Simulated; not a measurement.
# In2Cl3: a trial structure relaxed, part 3 of 3

Aim: relax In2Cl3 from this start, A-type sesquioxide type (P-3m1, No. 164), and see where it ends.

DFT PBE, scalar-relativistic, plane waves, PAW.

## Step 5: Changed: xc_grid 2, mp_grid.grid [10, 10, 5], dispersion d3bjatm

File input.yaml:

```yaml
crystal:
  lattice:
    - [4.4879236687, 0.0, 0.0]
    - [-2.2439618343, 3.8866559073, 0.0]
    - [0.0, 0.0, 9.1305448294]
  atoms:
    - { symbol: In, position: [0.3333333333, 0.6666666667, 0.1939667881] }
    - { symbol: In, position: [0.6666666667, 0.3333333333, 0.8060332119] }
    - { symbol: Cl, position: [0.0, 0.0, 0.0] }
    - { symbol: Cl, position: [0.3333333333, 0.6666666667, 0.6743979048] }
    - { symbol: Cl, position: [0.6666666667, 0.3333333333, 0.3256020952] }
basis:
  ecutwfc: 420
  xc_grid: 2
kpoints:
  mp_grid: { grid: [10, 10, 5] }
hamiltonian:
  xc: pbe
  dispersion: d3bjatm
scf:
  occupations: { method: gaussian, width: 0.1 }
output:
  forces: true
  eigenvalues: true
  stress: true
```

Run with:

```sh
dft run input.yaml --threads 1 --pin off --max-ram 2560MiB --backend cpu --events-out ev --progress --plain --runs-dir out
```

The program printed (excerpt; [...] marks lines left out):

```text
Warning: RAYON_NUM_THREADS=1 ignored (pool sized by the plan → 1); use --threads N
[...]
Pseudopotentials: kind: paw
Pseudopotential: In, paw, valence charge 13, recommended cutoff 420 eV (normal), In.paw
Pseudopotential: Cl, paw, valence charge 7, recommended cutoff 420 eV (normal), Cl.paw
Functional definition: PBE
[...]
Crystal: 5 atoms, lattice volume = 159.264 Å³
[...]
  atom   2  In    -0.00000000     0.00000000     0.00770375
  atom   3  Cl    -0.00000000     0.00000000    -0.00000000
  atom   4  Cl     0.00000000     0.00000000     0.01145495
  atom   5  Cl     0.00000000     0.00000000    -0.01145495
[...]
--- Stress (GPa, compression-positive) ---
       -0.939760      -0.000000       0.000000
       -0.000000      -0.939760      -0.000000
        0.000000      -0.000000      -0.930030
  P = ⅓ Tr σ = -0.9365 GPa (-9.365 kbar)
--- Band table (eV; the first three rows and the last of 58) ---
[...]
```

It took 12 s on 1 thread of AMD EPYC 7B13 (Zen 3), shared host; peak memory 0.54 GiB.

```
    run     ending                                     energy change  pressure (GPa)  gap (eV)  force (eV/Å)  cycles     time
 step 4  converged                                                 0             0.0      0.00          0.01       -  2.7 min
variant  converged  -183.5 meV/atom (offset of the dispersion model)            -0.9      0.00          0.01       7     12 s
```

Changing the numerical grids, k-point mesh and dispersion term moves the energy by -183.5 meV/atom, and the pressure goes from 0.0 to -0.9 GPa.

## Step 6: Relaxation repeated

File input.yaml:

```yaml
crystal:
  lattice:
    - [4.4879236687, 0.0, 0.0]
    - [-2.2439618343, 3.8866559073, 0.0]
    - [0.0, 0.0, 9.1305448294]
  atoms:
    - { symbol: In, position: [0.3333333333, 0.6666666667, 0.1939667881] }
    - { symbol: In, position: [0.6666666667, 0.3333333333, 0.8060332119] }
    - { symbol: Cl, position: [0.0, 0.0, 0.0] }
    - { symbol: Cl, position: [0.3333333333, 0.6666666667, 0.6743979048] }
    - { symbol: Cl, position: [0.6666666667, 0.3333333333, 0.3256020952] }
basis:
  ecutwfc: 420
kpoints:
  mp_grid: { grid: [12, 12, 4] }
hamiltonian:
  xc: pbe
scf:
  occupations: { method: gaussian, width: 0.1 }
output:
  forces: true
  stress: true
  eigenvalues: true
relax:
  adjacent_minimum: "off"
  f_tol: 0.01
  max_steps: 80
  cell: { stress_tol: 0.05 }
```

Run with:

```sh
dft run input.yaml --threads 1 --pin off --max-ram 2560MiB --backend cpu --events-out ev --progress --plain --runs-dir out
```

The program printed (excerpt; [...] marks lines left out):

```text
Warning: RAYON_NUM_THREADS=1 ignored (pool sized by the plan → 1); use --threads N
[...]
[... 4 set-up lines as earlier in the session ...]
[...]
Crystal: 5 atoms, lattice volume = 159.264 Å³
[...]
    - [4.487923668677104, -2.886755436166107e-11, 0.0]
    - [-2.243961834313552, 3.886655907334262, 0.0]
    - [0.0, 0.0, 9.1305448294]
  atoms:
    - { symbol: In, position: [0.33333333333333337, 0.6666666666666666, 0.19396678810000006] }
    - { symbol: In, position: [0.6666666666666667, 0.33333333333333337, 0.8060332119000002] }
    - { symbol: Cl, position: [0.0, 0.0, 0.0] }
    - { symbol: Cl, position: [0.33333333333333337, 0.6666666666666666, 0.6743979048000002] }
    - { symbol: Cl, position: [0.6666666666666667, 0.33333333333333337, 0.3256020952000001] }
```

It took 30 s on 1 thread of AMD EPYC 7B13 (Zen 3), shared host; peak memory 0.61 GiB.

Step by step:

| step | E - E(step 1) (eV/cell) | largest force component (eV/Å) | pressure (GPa) | volume (Å³) |
| --- | --- | --- | --- | --- |
| 1 | 0.0000 | 0.0058 | 0.00 | 159.26 |
| 2 | 0.0000 | 0.0059 | 0.00 | 159.26 |

Step 1 is the start. Step 2 repeats the geometry before it on a plane-wave basis chosen anew for that cell, so its energy need not be comparable with the rows above.

|  | before | after | change |
| --- | --- | --- | --- |
| a (Å) | 4.488 | 4.488 | 0.0 % |
| b (Å) | 4.488 | 4.488 | 0.0 % |
| c (Å) | 9.131 | 9.131 | 0.0 % |
| volume (Å³/atom) | 31.85 | 31.85 | 0.0 % |
| shortest distance (Å) | 2.856 | 2.856 | 0.0 % |
| space group (0.01 Å) | P-3m1 | P-3m1 | same |

Forces and stress were held to the start's 12 operations: a distortion of lower symmetry was not tested.

## Step 7: Results

The summary covers parts 1 to 3. Changes of volume or cell count from the first structure of part 1.

Formation energies count from the elements, computed with the same settings in runs not shown here.

| quantity | value |
| --- | --- |
| cell | a = 4.488 Å, b = 4.488 Å, c = 9.131 Å, α = 90.00°, β = 90.00°, γ = 120.00° |
| space group | P-3m1 (No. 164) |
| volume | 31.85 Å³/atom |
| gap on the mesh | none (metal) |
| formation energy from the elements | -0.817 eV/atom |

What this shows: The space group stayed P-3m1, and from the first guess the volume went from 24.67 to 31.85 Å³/atom. With -0.82 eV/atom it lies under the elements, which doesn't yet make it stable against other compounds of them. Spin polarisation is off in the runs that give these values; a magnetic solution could lie lower.
